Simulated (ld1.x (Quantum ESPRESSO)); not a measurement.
# S, PAW: a sweep of the rcutus of the s waves, part 2 of 2

Aim: generate and test one potential in full, then change the rcutus of the s waves and see what happens to hardness, ghosts and transferability.

ld1.x (Quantum ESPRESSO) 7.5; first potential PBEsol, non-relativistic. The steps go on from the part before.

### 6 Changed: rcutus of the s waves (bohr) = 0.54

Contents of S.in:

```
 &input
   title='S', zed=16., rel=0, dft='PBESOL', iswitch=3,
   config='[Ne] 3s2 3p4 3d-2',
   nld=3, rlderiv=1.10, eminld=-17.0, emaxld=5.0, deld=0.04
 /
 &inputp
   pseudotype=3, lpaw=.true., tm=.true., lloc=-1, rcloc=0.90,
   nlcc=.true., new_core_ps=.true., rcore=0.50,
   which_augfun='PSQ', rmatch_augfun_nc=.true.,
   file_pseudopw='S.UPF', file_wfcaegen='ae.wfc', file_wfcncgen='nc.wfc', file_beta='beta', file_chi='chi', file_wfcusgen='us.wfc'
 /
5
2S  1  0   2.00   0.00  0.50  0.54  0.0
3S  2  0   2.00   0.00  0.50  0.54  0.0
2P  2  1   6.00   0.00  0.80  1.00  0.0
3P  3  1   4.00   0.00  0.80  1.00  0.0
3D  3  2  -2.00   0.05  0.70  0.75  0.0
 &test
   configts(1)='2s2 2p6 3s2 3p4'
 /
```

Launch:

```sh
$ ld1.x < S.in > S.out
```

What the program wrote to S.out (without the banner and most projector matrices):

```text
     Program LD1 v.7.5

     !!!!!!!!!!!!!!!!!!! WARNING !!!!!!!!!!!!!!!!!!!!!!!
     Message from routine ld1_readin:
     US requires at least two energies per channel 3D
     !!!!!!!!!!!!!!!!!!!!!!!!!!!!!!!!!!!!!!!!!!!!!!!!!!!
     [... all-electron run as in step 2 ...]


     --------------------- Generating PAW atomic setup --------------------

      Generating local potential from pseudized AE potential:
      Matching radius rcloc =   0.9000

      Local pseudo, rcloc= 0.907 Estimated cut-off energy=    29.26 Ry

      Computing core charge for nlcc:

       r > 0.50 : true rho core
      Core charge pseudized with two Bessel functions
      Integrated core pseudo-charge :   0.01
      Wfc-us  2S rcutus= 0.537  Estimated cut-off energy=   166.79 Ry
      Wfc-us  3S rcutus= 0.537  Estimated cut-off energy=   222.21 Ry
      Wfc-us  2P rcutus= 1.002  Estimated cut-off energy=    85.39 Ry
      Wfc-us  3P rcutus= 1.002  Estimated cut-off energy=    67.55 Ry
      Wfc-us  3D rcutus= 0.743  Estimated cut-off energy=   189.69 Ry

     Required augmentation: PSQ   radius:    1.000000

     Q pseudized with Bessel functions
     Expected ecutrho=     986.8381 due to l1=  0   l2=  2

     Estimated PAW energy = -321.729667 Ryd

     The PAW screened D coefficients
     1.65973     0.46641     0.00000     0.00000     0.00000
     0.46641     0.13571     0.00000     0.00000     0.00000
     0.00000     0.00000   -10.60830    -1.26244     0.00000
     0.00000     0.00000    -1.26244     0.21988     0.00000
     0.00000     0.00000     0.00000     0.00000    -0.33067

     The PAW descreened D coefficients (US)
    -4.65312    -1.48914     0.00000     0.00000     0.00000
    -1.48914    -0.46937     0.00000     0.00000     0.00000
     0.00000     0.00000     7.18915     3.06633     0.00000
     0.00000     0.00000     3.06633     1.06552     0.00000
     0.00000     0.00000     0.00000     0.00000    -0.00643

     ------------------- End of pseudopotential generation -------------------

     [... all-electron run as in step 2 ...]


     Computing logarithmic derivative in   1.10096
     Computing logarithmic derivative in   1.10096
     Computing the partial wave expansion
     R is outside the sphere for l=    0 j= 0.00
     R is outside the sphere for l=    0 j= 0.00
     R is outside the sphere for l=    1 j= 0.00
     R is outside the sphere for l=    1 j= 0.00
     R is outside the sphere for l=    2 j= 0.00

     ---------------------- Testing the pseudopotential ----------------------

     S

     atomic number is 16.00   valence charge is 14.00
     dft = SLA  PW   PSX  PSC   lsd =0 sic =0 latt =0  beta=0.20 tr2=1.0E-14
     mesh =1151 r(mesh) =  99.72449 xmin = -7.00 dx = 0.01250

     n l     nl             e AE (Ry)        e PS (Ry)    De AE-PS (Ry)
     1 0     2S   1( 2.00)      -15.43221      -15.43221        0.00000
     2 1     2P   1( 6.00)      -11.48807      -11.48807        0.00000
     2 0     3S   1( 2.00)       -1.25543       -1.25543        0.00000
     3 1     3P   1( 4.00)       -0.51381       -0.51381        0.00000

     eps = 9.7E-15  iter =  1

     Etot =    -794.559012 Ry,    -397.279506 Ha,  -10810.526079 eV
     Etotps =  -321.729668 Ry,    -160.864834 Ha,   -4377.355133 eV

     Ekin =     310.290712 Ry,     155.145356 Ha,    4221.720201 eV
     Encl =    -789.977179 Ry,    -394.988590 Ha,  -10748.187072 eV
     Ehrt =     207.405322 Ry,     103.702661 Ha,    2821.893162 eV
     Ecxc =     -49.448523 Ry,     -24.724261 Ha,    -672.781424 eV
     (Ecc =      -0.010975 Ry,      -0.005487 Ha,      -0.149316 eV)

     ---------------------- End of pseudopotential test ----------------------
```

It took 1 s on 1 thread, shared host. (Generation and the later configuration tests together.)

The test run was repeated on this file; only its results are given.

Excitation and ionisation energies from 2s2 2p6 3s2 3p4, with the error of the potential.

```tsv
valence configuration	charge	ΔE all-electron (eV)	error AE − PS (meV)
2s2 2p6 3s2 3p3	+1	11.747	-0.9
2s2 2p6 3s2 3p2	+2	34.000	-3.9
2s2 2p6 3s2 3p1	+3	68.008	-8.1
2s2 2p6 3s2 3p0	+4	114.769	-5.3
2s2 2p6 3s0 3p6	0	20.418	-1.1
2s2 2p6 3s1 3p5	0	10.152	-0.3
2s2 2p6 3s2 3p4.3	-0.3	-1.704	0.0
```

Against the first potential, the loose cutoff goes from 140 Ry to 160 Ry, the largest test error goes from -5.8 to -8.1 meV and there is no bound ghost.

### 7 Now with rcutus of the s waves (bohr) = 0.96

S.in: that of step 6 with these lines changed.

```diff
@@ -12,4 +12,4 @@
 5
-2S  1  0   2.00   0.00  0.50  0.54  0.0
-3S  2  0   2.00   0.00  0.50  0.54  0.0
+2S  1  0   2.00   0.00  0.65  0.96  0.0
+3S  2  0   2.00   0.00  0.65  0.96  0.0
 2P  2  1   6.00   0.00  0.80  1.00  0.0
```

Launch:

```sh
$ ld1.x < S.in > S.out
```

What the program wrote to S.out (without the banner and most projector matrices):

```text
     Program LD1 v.7.5

     !!!!!!!!!!!!!!!!!!! WARNING !!!!!!!!!!!!!!!!!!!!!!!
     Message from routine ld1_readin:
     US requires at least two energies per channel 3D
     !!!!!!!!!!!!!!!!!!!!!!!!!!!!!!!!!!!!!!!!!!!!!!!!!!!
     [... all-electron run as in step 2 ...]


     --------------------- Generating PAW atomic setup --------------------

      Generating local potential from pseudized AE potential:
      Matching radius rcloc =   0.9000

      Local pseudo, rcloc= 0.907 Estimated cut-off energy=    29.26 Ry

      Computing core charge for nlcc:

       r > 0.50 : true rho core
      Core charge pseudized with two Bessel functions
      Integrated core pseudo-charge :   0.01
      Wfc-us  2S rcutus= 0.954  Estimated cut-off energy=    60.31 Ry
      Wfc-us  3S rcutus= 0.954  Estimated cut-off energy=   127.49 Ry
      Wfc-us  2P rcutus= 1.002  Estimated cut-off energy=    85.39 Ry
      Wfc-us  3P rcutus= 1.002  Estimated cut-off energy=    67.55 Ry
      Wfc-us  3D rcutus= 0.743  Estimated cut-off energy=   189.69 Ry

     Required augmentation: PSQ   radius:    1.000000

     Q pseudized with Bessel functions
     Expected ecutrho=     874.8437 due to l1=  2   l2=  2

     Estimated PAW energy = -321.729667 Ryd

     The PAW screened D coefficients
    -3.94013     3.94207     0.00000     0.00000     0.00000
     3.94207     1.44592     0.00000     0.00000     0.00000
     0.00000     0.00000   -10.60830    -1.26244     0.00000
     0.00000     0.00000    -1.26244     0.21988     0.00000
     0.00000     0.00000     0.00000     0.00000    -0.33067

     The PAW descreened D coefficients (US)
     1.11383    -2.33709     0.00000     0.00000     0.00000
    -2.33709    -8.15289     0.00000     0.00000     0.00000
     0.00000     0.00000     7.02611     3.02893     0.00000
     0.00000     0.00000     3.02893     1.05649     0.00000
     0.00000     0.00000     0.00000     0.00000    -0.01808

     ------------------- End of pseudopotential generation -------------------

     [... all-electron run as in step 2 ...]


     Computing logarithmic derivative in   1.10096
     Computing logarithmic derivative in   1.10096
     Computing the partial wave expansion
     R is outside the sphere for l=    0 j= 0.00
     R is outside the sphere for l=    0 j= 0.00
     R is outside the sphere for l=    1 j= 0.00
     R is outside the sphere for l=    1 j= 0.00
     R is outside the sphere for l=    2 j= 0.00

     ---------------------- Testing the pseudopotential ----------------------

     S

     atomic number is 16.00   valence charge is 14.00
     dft = SLA  PW   PSX  PSC   lsd =0 sic =0 latt =0  beta=0.20 tr2=1.0E-14
     mesh =1151 r(mesh) =  99.72449 xmin = -7.00 dx = 0.01250

     n l     nl             e AE (Ry)        e PS (Ry)    De AE-PS (Ry)
     1 0     2S   1( 2.00)      -15.43221      -15.43221        0.00000
     2 1     2P   1( 6.00)      -11.48807      -11.48807        0.00000
     2 0     3S   1( 2.00)       -1.25543       -1.25543        0.00000
     3 1     3P   1( 4.00)       -0.51381       -0.51381        0.00000

     eps = 2.5E-15  iter =  1

     Etot =    -794.559012 Ry,    -397.279506 Ha,  -10810.526079 eV
     Etotps =  -321.729668 Ry,    -160.864834 Ha,   -4377.355138 eV

     Ekin =     310.290713 Ry,     155.145357 Ha,    4221.720222 eV
     Encl =    -789.977182 Ry,    -394.988591 Ha,  -10748.187107 eV
     Ehrt =     207.405323 Ry,     103.702661 Ha,    2821.893172 eV
     Ecxc =     -49.448523 Ry,     -24.724261 Ha,    -672.781425 eV
     (Ecc =      -0.010975 Ry,      -0.005487 Ha,      -0.149316 eV)

     ---------------------- End of pseudopotential test ----------------------
```

Wall time 1.1 s (1 thread, shared host). This counts the later configuration tests of the new file too.

The new file went through the configuration test as well (its log is not shown).

5 tests gave no usable energy difference (2s2 2p6 3s2 3p1; 2s2 2p6 3s2 3p0; 2s2 2p6 3s0 3p6; 2s2 2p6 3s1 3p5; others); the test run stopped with "negative rho".

Excitation and ionisation energies from 2s2 2p6 3s2 3p4, with the error of the potential. A star marks tests that logged a warning.

| valence configuration | charge | ΔE all-electron (eV) | error AE − PS (meV) |
| --- | --- | --- | --- |
| 2s2 2p6 3s2 3p3 | +1 | 11.747 | -1.9 |
| 2s2 2p6 3s2 3p2 * | +2 | 34.000 | -19 |

With this change the largest error in the tests that it solved is -19 meV (2s2 2p6 3s2 3p2) and the overlap operator is not positive definite.

### 8 Results

What follows sums up all 2 parts.

Cutoffs, loose and tight: the cutoffs (Ry, on a coarse ladder) from which the occupation-weighted sum of valence levels, in a spherical-Bessel basis at the reference potential, stays within 10 and 1 mRy of its value at 400 Ry; empty and scattering waves don't count. The number of plane waves in a given cell goes as the cutoff to the power 3/2; it is given for the loose cutoff, relative to the first potential. Test errors are all-electron less pseudo. The phase difference is the largest within 1 Ry of zero, over the channels with partial waves. A dash means not determined. 4 further runs were made in the same way; their inputs and logs are not shown.

```csv
rcutus of the s waves (bohr),outcome,"cutoff, loose","cutoff, tight","plane waves, relative",bound ghosts,largest test error (meV),phase difference near zero (rad),lowest overlap eigenvalue (Bessel basis)
0.54,generated,160 Ry,230 Ry,1.22,none,-8.1,0.002,0.635
0.66,generated,140 Ry,230 Ry,1.00,none,-7.9,0.002,0.536
0.75 (first),generated,140 Ry,200 Ry,1.00,none,-5.8,0.002,0.293
0.78,"generated, overlap not positive",–,–,–,not determined,+16,0.002,-0.078
0.86,failed: new_paw_hamiltonian: negative rho,–,–,–,–,–,–,–
0.96,"generated, overlap not positive",–,–,–,not determined,-19 (5 tests unsolved),0.002,-0.525
1.06,failed: new_paw_hamiltonian: negative rho,–,–,–,–,–,–,–
```

In words: The loose cutoff is 160 Ry at 0.54, 140 Ry at 0.66 and 140 Ry at 0.75. The largest test error shows no steady trend; it lies between 5.8 meV and 16 meV. Runs with unsolved tests are left out of that trend. The overlap operator is not positive at 0.78, 0.96. Generation fails at 0.86, 1.06.

The first potential by itself. By total energies transferability is good: the largest error is 5.8 meV on 68.0 eV, for 2s2 2p6 3s2 3p1. By its cutoff, 140 Ry for the looser tolerance, it is very hard. The slowest occupied level is 3s: taken alone it needs 160 Ry to come within 1 mRy, against 120 Ry for 2s. No bound ghost shows below the valence levels.
